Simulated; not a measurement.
Born–Oppenheimer molecular dynamics of a periodic cell of 25 atoms, Na$_{5}$Mg$_{2}$P$_{2}$C$_{2}$O$_{14}$ (host Na3MgPCO7, host structure P2_1/m, one Na atom removed), cell charge -1. It goes on from the last frame of an earlier run, with new velocities.

Theory: DFT PBEsol, scalar-relativistic, plane waves, PAW. Settings: accuracy low, cutoff 420 eV, k mesh 2x2x1, fermi-dirac smearing 0.05 eV, no spin polarisation.

- ensemble: NVT, Langevin thermostat
- time step: 1 fs
- steps asked: 250
- set temperature: 1170 K
- friction: 0.02 /fs
- seed: 117525

Frames 5 fs apart, positions in Å, forces in eV/Å.

Velocities at 160.0 fs (Å/ps):

```
Na 4.78 1.01 -0.43
Na 13.08 -11.28 -6.46
Na 16.19 -6.64 12.38
Na 10.57 -1.66 1.91
Na -0.78 -8.60 6.10
Mg 5.75 -5.93 0.79
Mg -0.49 6.45 -0.40
P -5.34 -4.09 -9.40
P -8.41 1.34 -8.06
C 5.02 -13.27 -3.95
C 14.72 -2.46 -1.57
O -8.22 16.68 2.33
O 9.46 14.44 5.26
O -5.32 7.33 -1.01
O -1.42 4.23 -1.81
O -12.97 7.08 -4.45
O 16.48 1.36 -7.61
O -1.23 11.18 6.18
O 2.34 -6.66 -6.31
O 6.69 -1.23 -1.12
O -8.98 11.30 3.48
O 2.64 -4.66 -4.05
O 17.86 -1.74 2.85
O -7.08 3.67 14.81
O 1.15 4.74 9.55
```

```xyz
25
Lattice="5.1607 0.0000 0.0000 0.0000 6.6494 0.0000 -0.0455 0.0000 8.8811" Properties=species:S:1:pos:R:3:forces:R:3 time_fs=160.0 energy_less_start_eV=1.857 T=1331
Na 3.692 3.407 1.988 1.33 -0.56 1.42
Na 1.483 6.458 6.766 0.17 1.27 -1.75
Na 4.472 0.127 2.567 -0.60 0.40 0.01
Na 4.346 4.950 8.149 -0.28 0.26 -0.27
Na 1.703 2.598 0.388 -0.66 -0.86 -0.25
Mg 4.377 1.855 5.952 -1.81 -0.34 -1.56
Mg 1.271 4.961 3.266 0.52 0.30 -0.24
P 3.732 4.984 5.237 3.15 2.23 1.72
P 1.679 1.724 3.704 0.58 -4.77 0.84
C 4.136 1.629 8.344 2.33 -0.58 3.88
C 1.653 5.141 0.601 -1.64 1.26 3.96
O 5.253 1.797 7.681 -0.90 -0.18 -0.35
O 0.520 5.251 1.335 0.94 -1.01 -1.20
O 3.001 1.343 7.941 -1.13 0.32 -2.33
O 2.742 5.055 1.275 -0.03 -0.22 -1.02
O 4.338 1.684 0.767 0.10 0.83 0.33
O 1.530 5.154 8.255 0.22 -1.20 -1.48
O 4.036 6.350 6.046 0.17 -1.86 -0.07
O 1.592 2.778 2.614 -0.92 2.12 -0.72
O 1.895 0.299 2.915 -0.74 2.29 0.88
O 4.230 3.811 6.068 -0.61 -0.16 2.00
O 4.649 4.875 4.017 0.04 0.59 -2.31
O 0.535 1.508 4.701 -0.72 0.07 -1.67
O 2.809 2.012 4.627 2.66 0.59 0.38
O 2.297 5.081 4.886 -2.18 -0.78 -0.20
25
Lattice="5.1607 0.0000 0.0000 0.0000 6.6494 0.0000 -0.0455 0.0000 8.8811" Properties=species:S:1:pos:R:3:forces:R:3 time_fs=165.0 energy_less_start_eV=2.915 T=1010
Na 3.726 3.423 1.996 1.17 -0.49 1.32
Na 1.530 6.399 6.734 0.15 1.67 -1.94
Na 4.536 0.084 2.620 -0.87 0.69 -0.16
Na 4.385 4.930 8.158 -0.24 0.27 -0.42
Na 1.690 2.554 0.415 -0.54 -0.84 -0.55
Mg 4.399 1.826 5.945 -2.21 0.00 -1.61
Mg 1.284 5.004 3.276 0.65 0.07 -0.16
P 3.719 4.971 5.204 4.51 3.81 3.12
P 1.641 1.717 3.668 4.97 -3.73 3.11
C 4.161 1.565 8.360 -0.49 1.65 1.33
C 1.722 5.135 0.610 -4.37 2.31 0.09
O 5.229 1.880 7.668 -0.42 -1.04 0.32
O 0.578 5.316 1.360 0.84 -1.53 -1.98
O 2.982 1.368 7.924 0.61 -0.20 -1.55
O 2.753 5.083 1.265 3.01 -0.80 0.80
O 4.301 1.715 0.748 0.81 0.01 1.89
O 1.611 5.160 8.217 -0.09 -1.76 1.85
O 4.052 6.390 6.082 -0.03 -2.89 -1.28
O 1.603 2.773 2.591 -1.07 2.29 -0.86
O 1.922 0.304 2.925 -0.87 2.02 0.53
O 4.174 3.865 6.087 0.20 -1.79 2.38
O 4.657 4.846 4.000 -0.15 0.65 -2.27
O 0.609 1.488 4.719 -3.37 -0.28 -0.85
O 2.774 2.033 4.701 1.40 0.31 -2.03
O 2.299 5.073 4.909 -3.60 -0.40 -1.08
25
Lattice="5.1607 0.0000 0.0000 0.0000 6.6494 0.0000 -0.0455 0.0000 8.8811" Properties=species:S:1:pos:R:3:forces:R:3 time_fs=170.0 energy_less_start_eV=2.836 T=1198
Na 3.784 3.423 1.995 0.79 -0.35 1.37
Na 1.568 6.365 6.689 0.09 1.53 -1.53
Na 4.590 0.052 2.682 -1.15 0.90 -0.39
Na 4.418 4.908 8.167 -0.30 0.20 -0.41
Na 1.656 2.518 0.421 -0.36 -0.70 -0.67
Mg 4.397 1.790 5.920 -2.48 0.40 -1.27
Mg 1.296 5.054 3.299 0.89 -0.49 -0.52
P 3.744 4.989 5.208 1.58 2.60 2.82
P 1.630 1.685 3.662 5.50 0.52 2.62
C 4.168 1.517 8.399 -1.43 3.50 -1.60
C 1.733 5.178 0.625 -0.48 1.48 0.15
O 5.196 1.946 7.633 -0.64 -1.94 2.03
O 0.645 5.370 1.353 -0.26 -1.17 -1.49
O 2.975 1.380 7.898 1.51 -0.76 -0.48
O 2.816 5.112 1.283 0.94 -0.54 -0.05
O 4.273 1.733 0.762 1.20 -0.65 2.07
O 1.690 5.143 8.220 -0.72 -1.33 2.17
O 4.072 6.372 6.127 -0.08 -2.59 -2.02
O 1.580 2.788 2.568 -1.01 0.96 0.37
O 1.913 0.347 2.963 -0.43 -0.19 -0.66
O 4.138 3.882 6.128 0.38 -1.49 1.53
O 4.654 4.814 3.964 -0.55 0.92 -1.29
O 0.631 1.474 4.724 -4.66 -0.72 -0.17
O 2.735 2.073 4.721 1.85 -0.01 -2.28
O 2.258 5.044 4.916 -0.17 -0.04 -0.28
25
Lattice="5.1607 0.0000 0.0000 0.0000 6.6494 0.0000 -0.0455 0.0000 8.8811" Properties=species:S:1:pos:R:3:forces:R:3 time_fs=175.0 energy_less_start_eV=2.683 T=1303
Na 3.852 3.401 1.990 0.46 0.07 1.57
Na 1.598 6.354 6.638 0.01 0.99 -0.79
Na 4.635 0.035 2.740 -1.32 1.14 -0.66
Na 4.419 4.888 8.178 -0.25 0.14 -0.17
Na 1.643 2.476 0.432 -0.31 -0.53 -0.59
Mg 4.368 1.751 5.887 -2.11 0.86 -0.90
Mg 1.319 5.092 3.322 0.71 -0.90 -1.48
P 3.793 5.027 5.226 -1.31 -1.05 1.73
P 1.653 1.664 3.675 3.28 6.52 3.19
C 4.139 1.522 8.404 -0.13 4.06 -0.06
C 1.771 5.258 0.646 1.84 -0.17 2.18
O 5.158 1.978 7.617 -0.68 -2.23 2.53
O 0.690 5.433 1.354 -0.26 -0.66 -1.26
O 2.986 1.362 7.874 0.72 -0.94 -0.08
O 2.897 5.139 1.321 -0.88 0.18 -0.41
O 4.261 1.758 0.813 0.76 -1.40 -0.97
O 1.781 5.108 8.282 -1.19 -0.41 -0.33
O 4.067 6.330 6.134 0.24 -1.31 -1.86
O 1.528 2.811 2.559 -0.54 -0.06 1.44
O 1.867 0.412 3.012 1.00 -5.27 -3.41
O 4.128 3.869 6.187 0.12 0.31 -0.38
O 4.639 4.794 3.905 -0.99 1.21 0.60
O 0.603 1.444 4.691 -4.31 -0.55 0.51
O 2.744 2.103 4.699 1.74 -0.34 -1.71
O 2.206 5.013 4.901 3.40 0.34 1.31
25
Lattice="5.1607 0.0000 0.0000 0.0000 6.6494 0.0000 -0.0455 0.0000 8.8811" Properties=species:S:1:pos:R:3:forces:R:3 time_fs=180.0 energy_less_start_eV=2.333 T=1559
Na 3.907 3.383 1.991 0.30 0.57 1.73
Na 1.623 6.349 6.589 -0.04 0.57 -0.16
Na 4.672 0.031 2.786 -1.39 1.46 -0.95
Na 4.416 4.873 8.188 -0.17 0.14 0.10
Na 1.635 2.422 0.447 -0.27 -0.46 -0.49
Mg 4.314 1.708 5.838 -1.60 1.29 0.35
Mg 1.342 5.127 3.344 0.32 -0.97 -2.00
P 3.843 5.064 5.257 -3.26 -5.86 -1.30
P 1.689 1.698 3.711 -0.74 3.25 0.85
C 4.111 1.586 8.388 1.48 2.30 2.65
C 1.827 5.315 0.716 1.72 -1.27 1.15
O 5.105 1.964 7.638 0.80 -1.15 1.00
O 0.706 5.479 1.354 0.30 -0.48 -0.90
O 3.031 1.298 7.857 -1.89 -0.85 -0.55
O 2.956 5.178 1.373 -1.20 0.52 0.28
O 4.267 1.778 0.849 0.06 -1.30 -2.76
O 1.865 5.067 8.357 -1.36 0.17 -1.06
O 4.062 6.277 6.099 1.08 2.15 0.17
O 1.445 2.810 2.568 0.23 -0.14 1.91
O 1.847 0.407 3.029 1.02 -2.86 -2.10
O 4.103 3.849 6.235 0.32 1.32 -1.52
O 4.596 4.816 3.841 -0.68 1.08 2.29
O 0.522 1.434 4.666 -1.12 0.03 -0.60
O 2.783 2.096 4.658 1.82 0.05 -0.35
O 2.201 4.994 4.895 4.26 0.46 2.24
25
Lattice="5.1607 0.0000 0.0000 0.0000 6.6494 0.0000 -0.0455 0.0000 8.8811" Properties=species:S:1:pos:R:3:forces:R:3 time_fs=185.0 energy_less_start_eV=2.510 T=1483
Na 3.971 3.377 2.011 0.28 0.75 1.61
Na 1.647 6.351 6.542 -0.07 0.39 0.27
Na 4.691 0.035 2.824 -1.32 1.73 -1.16
Na 4.422 4.890 8.213 -0.11 0.27 0.08
Na 1.625 2.361 0.435 -0.18 -0.38 -0.40
Mg 4.225 1.691 5.792 -0.67 1.03 2.15
Mg 1.377 5.171 3.354 -0.04 -1.21 -1.61
P 3.882 5.047 5.265 -4.24 -5.88 -2.27
P 1.718 1.756 3.746 -5.18 -2.65 -2.22
C 4.123 1.676 8.440 -1.57 -1.67 0.26
C 1.904 5.360 0.794 -0.08 -2.11 -1.31
O 5.053 1.947 7.662 3.55 0.76 -0.65
O 0.731 5.505 1.339 0.37 -0.25 0.09
O 3.076 1.222 7.850 -1.66 0.28 0.74
O 2.996 5.224 1.442 -0.26 0.46 1.03
O 4.282 1.770 0.845 -0.14 -0.20 -0.66
O 1.915 5.038 8.427 -0.71 0.43 -0.78
O 4.085 6.253 6.073 1.51 3.52 1.00
O 1.371 2.810 2.603 0.81 0.13 1.67
O 1.849 0.362 3.018 0.82 2.17 0.33
O 4.083 3.860 6.263 0.82 0.54 -1.59
O 4.515 4.871 3.796 0.79 0.17 2.58
O 0.437 1.417 4.659 2.20 0.72 -1.83
O 2.828 2.094 4.620 2.17 0.87 0.74
O 2.268 4.995 4.898 2.91 0.14 1.94
25
Lattice="5.1607 0.0000 0.0000 0.0000 6.6494 0.0000 -0.0455 0.0000 8.8811" Properties=species:S:1:pos:R:3:forces:R:3 time_fs=190.0 energy_less_start_eV=3.108 T=1486
Na 4.041 3.399 2.057 0.37 0.39 1.29
Na 1.660 6.362 6.503 -0.10 0.32 0.42
Na 4.688 0.054 2.835 -1.20 1.85 -1.23
Na 4.426 4.922 8.248 -0.06 0.38 -0.16
Na 1.615 2.308 0.405 -0.17 -0.32 -0.22
Mg 4.148 1.696 5.773 0.99 0.13 3.33
Mg 1.420 5.221 3.346 0.00 -1.68 -0.71
P 3.886 4.972 5.250 -2.59 2.13 -0.68
P 1.718 1.786 3.773 -5.50 -4.60 -2.52
C 4.111 1.721 8.497 -1.55 -3.70 -5.72
C 1.982 5.366 0.834 -1.35 -2.02 -1.17
O 5.029 1.965 7.664 2.94 1.47 -0.18
O 0.753 5.512 1.322 1.28 -0.27 0.57
O 3.099 1.142 7.862 -1.49 1.29 1.50
O 3.059 5.268 1.537 -1.24 0.23 -0.23
O 4.293 1.739 0.820 0.03 0.81 4.24
O 1.947 5.013 8.474 0.48 0.26 -0.46
O 4.130 6.284 6.065 0.94 -0.04 -0.78
O 1.319 2.816 2.676 0.94 0.81 0.50
O 1.886 0.341 3.002 0.56 4.30 1.24
O 4.077 3.898 6.244 1.64 -2.69 0.70
O 4.434 4.948 3.794 2.62 -1.09 1.22
O 0.381 1.416 4.616 3.17 1.02 -1.41
O 2.890 2.091 4.582 0.46 1.18 -0.18
O 2.374 4.991 4.916 -1.19 -0.16 0.62
25
Lattice="5.1607 0.0000 0.0000 0.0000 6.6494 0.0000 -0.0455 0.0000 8.8811" Properties=species:S:1:pos:R:3:forces:R:3 time_fs=195.0 energy_less_start_eV=3.806 T=1283
Na 4.099 3.420 2.098 0.37 0.18 1.11
Na 1.675 6.385 6.459 -0.18 0.18 0.38
Na 4.670 0.085 2.828 -1.09 1.85 -1.34
Na 4.447 4.959 8.272 -0.06 0.31 -0.25
Na 1.591 2.245 0.396 -0.25 -0.27 0.12
Mg 4.094 1.694 5.777 2.46 -0.43 3.42
Mg 1.455 5.245 3.350 0.09 -1.35 -0.71
P 3.874 4.910 5.231 2.65 6.07 0.71
P 1.684 1.793 3.790 -2.19 -3.83 -1.75
C 4.061 1.699 8.459 3.01 -2.06 -0.83
C 2.022 5.348 0.836 -0.62 -0.82 2.29
O 5.032 2.006 7.648 0.88 0.85 0.43
O 0.780 5.515 1.307 1.47 -0.25 1.00
O 3.122 1.084 7.897 -3.17 0.45 0.17
O 3.118 5.313 1.625 -3.05 -0.24 -2.08
O 4.327 1.722 0.845 -0.83 0.79 0.23
O 1.986 5.005 8.524 1.30 -0.50 -2.59
O 4.186 6.302 6.048 0.35 -1.50 -0.82
O 1.251 2.824 2.745 1.02 1.77 -0.56
O 1.938 0.391 3.016 0.02 3.19 1.16
O 4.118 3.889 6.209 2.09 -4.41 2.56
O 4.403 5.027 3.819 4.16 -1.76 -0.65
O 0.348 1.436 4.543 2.38 0.72 0.39
O 2.968 2.099 4.529 -2.73 1.09 -1.85
O 2.476 4.972 4.920 -8.07 -0.02 -0.53
25
Lattice="5.1607 0.0000 0.0000 0.0000 6.6494 0.0000 -0.0455 0.0000 8.8811" Properties=species:S:1:pos:R:3:forces:R:3 time_fs=200.0 energy_less_start_eV=3.435 T=1487
Na 4.163 3.440 2.122 0.22 0.13 1.07
Na 1.696 6.401 6.421 -0.22 0.04 0.33
Na 4.644 0.143 2.804 -1.06 1.45 -1.21
Na 4.457 5.014 8.265 -0.11 0.22 -0.20
Na 1.570 2.189 0.388 -0.10 -0.18 0.46
Mg 4.094 1.694 5.822 1.76 -0.18 1.21
Mg 1.503 5.246 3.345 0.01 -0.78 -1.06
P 3.881 4.883 5.212 2.09 4.65 3.15
P 1.642 1.784 3.791 2.72 -0.53 -2.08
C 4.074 1.668 8.391 2.58 -1.46 3.77
C 2.009 5.296 0.860 2.37 0.08 2.12
O 5.056 2.036 7.651 0.07 -0.06 0.07
O 0.848 5.507 1.320 -1.37 -0.02 1.71
O 3.101 1.034 7.907 -1.60 0.99 -0.21
O 3.117 5.330 1.686 -3.17 -0.87 -2.48
O 4.338 1.721 0.892 -1.12 0.37 -3.52
O 2.029 4.991 8.543 1.19 -0.84 -2.81
O 4.243 6.311 6.001 -0.16 -1.99 -0.27
O 1.205 2.853 2.793 0.96 2.31 -1.35
O 1.991 0.472 3.043 -0.18 0.27 0.03
O 4.183 3.837 6.214 1.23 -1.85 0.68
O 4.420 5.075 3.848 4.48 -1.67 -2.24
O 0.358 1.456 4.461 -1.09 -0.30 3.39
O 3.015 2.158 4.458 -3.31 0.35 -0.98
O 2.460 4.941 4.918 -6.18 -0.13 0.42
```

Of the whole run (250 fs, mean temperature of the second half 1487 K): The mean temperature of the second half is 27 % above the set value. A run of 0.25 ps of so small a system gives no equilibrium averages. Limits of this set-up: coarse k mesh, low accuracy level, charged cell in a uniform background, uncorrected.

Run time: 28 min on 1 thread of Arm Neoverse V1, with other jobs on the host, peak memory 0.65 GiB.
